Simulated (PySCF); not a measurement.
# OsBr6 (-2): ligand-field states, part 3 of 3

PySCF 2.14.0. Atoms count from 0.

### Step 8. Ligand-field states: state-averaged CASSCF (polar angle and twist at [49.1, 0]°) in water

Job settings and geometry (Å):

```
{"job": {"kind": "lf", "basis": {"metal": "x2c-TZVPall", "ligand": "x2c-SVPall"}, "nevpt": true, "solvent": "water", "reuse": true}, "charge": -2, "metal": "Os", "open_shell": "d4"}
Os     0.000000     0.000000     0.000000
Br     1.882075     0.000000     1.630305
Br    -0.941038     1.629925     1.630305
Br    -0.941038    -1.629925     1.630305
Br     1.882075     0.000000    -1.630305
Br    -0.941038     1.629925    -1.630305
Br    -0.941038    -1.629925    -1.630305
```

Level: state-averaged CASSCF of the metal d shell, SC-NEVPT2 on the averaged canonical orbitals, state-interaction spin-orbit coupling.

Standard output:

```text
basis functions 273, electrons 288, active (4e, 5o)
start from the orbitals of the previous structure
stage 1: DIIS on the effective Fock matrix, level shift 0.30
cycle   1  E = -32873.2651090138  dE = -3.287e+04  max|g| = 4.398e+01
cycle   2  E = -32876.4057548407  dE = -3.141e+00  max|g| = 3.952e-01
cycle   3  E = -32876.6249786728  dE = -2.192e-01  max|g| = 1.207e-01
cycle   4  E = -32876.6547795236  dE = -2.980e-02  max|g| = 5.161e-02
cycle   5  E = -32876.6635739988  dE = -8.794e-03  max|g| = 2.804e-02
cycle   6  E = -32876.6650664135  dE = -1.492e-03  max|g| = 1.558e-02
cycle   7  E = -32876.6657430596  dE = -6.766e-04  max|g| = 8.724e-03
cycle   8  E = -32876.6658934282  dE = -1.504e-04  max|g| = 4.506e-03
cycle   9  E = -32876.6659444097  dE = -5.098e-05  max|g| = 2.302e-03
cycle  10  E = -32876.6659575653  dE = -1.316e-05  max|g| = 1.311e-03
...
cycle  34  E = -32876.6659647683  dE =  6.514e-08  max|g| = 3.859e-04
cycle  35  E = -32876.6659646593  dE =  1.089e-07  max|g| = 4.600e-04
cycle  36  E = -32876.6659644966  dE =  1.627e-07  max|g| = 5.461e-04
cycle  37  E = -32876.6659641686  dE =  3.280e-07  max|g| = 6.870e-04
cycle  38  E = -32876.6659635814  dE =  5.872e-07  max|g| = 8.856e-04
cycle  39  E = -32876.6659625358  dE =  1.046e-06  max|g| = 1.158e-03
stage 2: quasi-Newton rotations from the point of smallest gradient
cycle  41  E = -32876.6659649908  dE = -8.175e-08  max|g| = 9.779e-05
cycle  42  E = -32876.6659649975  dE = -6.738e-09  max|g| = 9.545e-05
cycle  43  E = -32876.6659650131  dE = -1.560e-08  max|g| = 1.498e-05
cycle  44  E = -32876.6659650136  dE = -4.875e-10  max|g| = 4.389e-06
converged average energy = -32876.6659650136

 mult deg   label        CASSCF/cm-1   NEVPT2/cm-1
   3   1   3A2'                0.0           0.0
   1   2   1E'              4457.1        4400.0
   1   1   1A1'             6336.7        6430.7
   3   2   3E'              6302.5       10618.6
   5   2   5E''             7831.2       16866.5
   1   2   1E'             15705.4       18716.9
   3   1   3A2''           16272.6       20780.0
   3   1   3A1''           17364.9       21123.4
   3   2   3E''            17405.3       22844.6
   3   2   3E''            18507.8       26135.1
   3   2   3E''            19939.1       26345.6
   1   2   1E''            22643.1       27054.1
   1   1   1A2''           22579.1       27955.7
   1   1   1A1''           22821.6       27979.1
   3   1   3A1''           21047.3       28457.1
   3   1   3A2''           21633.9       28746.0
   1   2   1E''            23561.7       29861.2
   3   2   3E''            25818.8       30981.9
   3   2   3E''            24176.3       31248.3
   1   2   1E''            28012.7       32899.1
   1   1   1A1''           28740.0       33146.6
   1   1   1A2''           30399.8       33852.2
   1   1   1A1'            32843.6       36673.2
   5   2   5E'             25964.1       37098.2
   1   2   1E''            33100.4       37835.2
   3   1   3A2''           35524.8       42817.0
   3   1   3A1''           36247.8       43184.9
   3   2   3E''            37637.4       43299.7
   1   1   1A1''           40625.6       45387.2
   3   1   3A2'            37306.5       45499.3
   3   2   3E'             36364.0       45607.6
   3   2   3E'             37230.3       45876.8
   5   1   5A1'            32454.4       46189.4
   1   1   1A2''           41997.5       46296.5
   3   1   3A2'            39442.9       47141.5
   3   1   3A1'            39846.6       47348.6
   3   2   3E'             40305.8       48610.1
   1   2   1E'             41989.0       49918.0
   1   2   1E''            44990.5       49932.6
   1   1   1A1'            44770.6       50425.7
   1   2   1E'             45370.1       50597.1
   1   1   1G              44242.3       51611.8
   1   1   1G              44244.5       51616.8
   3   2   3E'             43430.5       53389.2
   3   2   3E'             44597.0       53884.1
   1   1   1A2'            49762.6       55282.4
   3   1   3A1'            46929.1       56113.1
   3   2   3E'             51068.4       56212.5
   1   2   1E'             48797.1       56493.9
   1   1   1A1'            47492.3       57648.7
   3   1   3A2'            52140.4       57667.0
   1   1   1A2'            47832.6       57850.4
   1   1   1A1'            50848.7       58745.0
   1   1   1A1'            57570.7       60116.0
   3   1   3A2'            57113.7       62229.2
   1   2   1E'             56958.4       62454.0
   1   2   1E'             60419.7       65171.2
   1   2   1E'             66144.3       66616.0
   3   2   3E''            62544.1       70549.2
   1   1   1A1'            70751.4       71333.1

spin-orbit levels / cm-1
      0.00  x1  3A2' 0.72 1A1' 0.21
   2711.53  x1  3A2' 0.94 5E'' 0.04
   2711.56  x1  3A2' 0.94 5E'' 0.04
   7034.57  x1  1E' 0.94
   7034.64  x1  1E' 0.94
  10968.20  x1  3E' 0.92 5E'' 0.05
  10978.11  x1  3E' 0.92 5E'' 0.05
  11807.53  x1  1A1' 0.74 3A2' 0.21
  12811.80  x1  3E' 0.86 1E' 0.07 5E'' 0.03
  12812.60  x1  3E' 0.86 1E' 0.07 5E'' 0.03
  16143.74  x1  3E' 0.95 5E'' 0.03
  16143.85  x1  3E' 0.95 5E'' 0.03
  18567.19  x1  5E'' 0.85 3E'' 0.06 3E'' 0.03
  18824.32  x1  5E'' 0.80 3E'' 0.05 3A2' 0.04
  19083.87  x1  5E'' 0.83 3E'' 0.06
  19084.78  x1  5E'' 0.83 3E'' 0.06
  19675.34  x2  5E'' 0.94 3A2' 0.04
  20271.14  x1  5E'' 0.88 3E'' 0.03
  20271.17  x1  5E'' 0.88 3E'' 0.03
  20883.23  x1  3A2'' 0.44 3A1'' 0.41 1E' 0.10
  20886.40  x1  3A2'' 0.44 3A1'' 0.41 1E' 0.10
  22093.02  x1  5E'' 0.93 3E' 0.05
  22094.28  x1  5E'' 0.93 3E' 0.05
  22444.48  x1  1E' 0.75 3E' 0.07 3A2'' 0.07
  22447.10  x1  1E' 0.75 3A2'' 0.07 3E' 0.07
  23793.27  x1  3A2'' 0.94
  24000.43  x1  3E'' 0.66 1E'' 0.19 3A1'' 0.07
  24010.00  x1  3E'' 0.71 1E'' 0.21
  24152.62  x1  3A1'' 0.87 3E'' 0.06
  24768.82  x1  3E'' 0.83 3E'' 0.05 5E' 0.05
```

It took 3.5 min on 1 thread of Intel Xeon Platinum 8375C at 2.90GHz, shared host; peak memory 0.67 GiB.

Warnings kept with the result: strongly covalent, metal-shell active space is small for this complex.

In short:

```csv
quantity,value
spin-orbit constant ζ,2555 cm⁻¹
```

Powder susceptibility:

```csv
T (K),χT (cm³ K/mol),μ(eff)
2,0.001,0.08
20,0.008,0.25
100,0.039,0.56
300,0.118,0.97
```

### Step 9. Ligand field across the series

From the NEVPT2 states (cm⁻¹; the spread is that of the fitted one-electron ligand-field levels):

```csv
step,setting,ground state,next state,orbital spread,Racah B,ζ,"μ(eff), 300 K"
7,"polar angle and twist at [50, 15]",3A2,1E at 4945,24949,444,2585,1.08
8,"polar angle and twist at [49.1, 0]",3A2',1E' at 4400,24555,414,2555,0.97
```

### Step 10. What came out

This closing draws on all 3 parts.

```
                                                                                           quantity       value
spin-orbit constant ζ (step 7, state-averaged CASSCF (polar angle and twist at [50, 15]°) in water)   2585 cm⁻¹
                                  ground multiplicity, μ(eff) at 300 K (step 7, 6 donors at 2.49 Å)  3, 1.08 μB
                                  ground multiplicity, μ(eff) at 300 K (step 8, 6 donors at 2.49 Å)  3, 0.97 μB
```

Steps 2, 3, 4, 5, 6 are set aside: its active space failed the test for the metal's shell. In step 7, χT goes from 0.00 at 2 K to 0.15 cm³ K/mol at 300 K, as higher levels fill or mix in. The bonding is strongly covalent, and an active space of the metal's shell alone is small for it, so these values are rough.
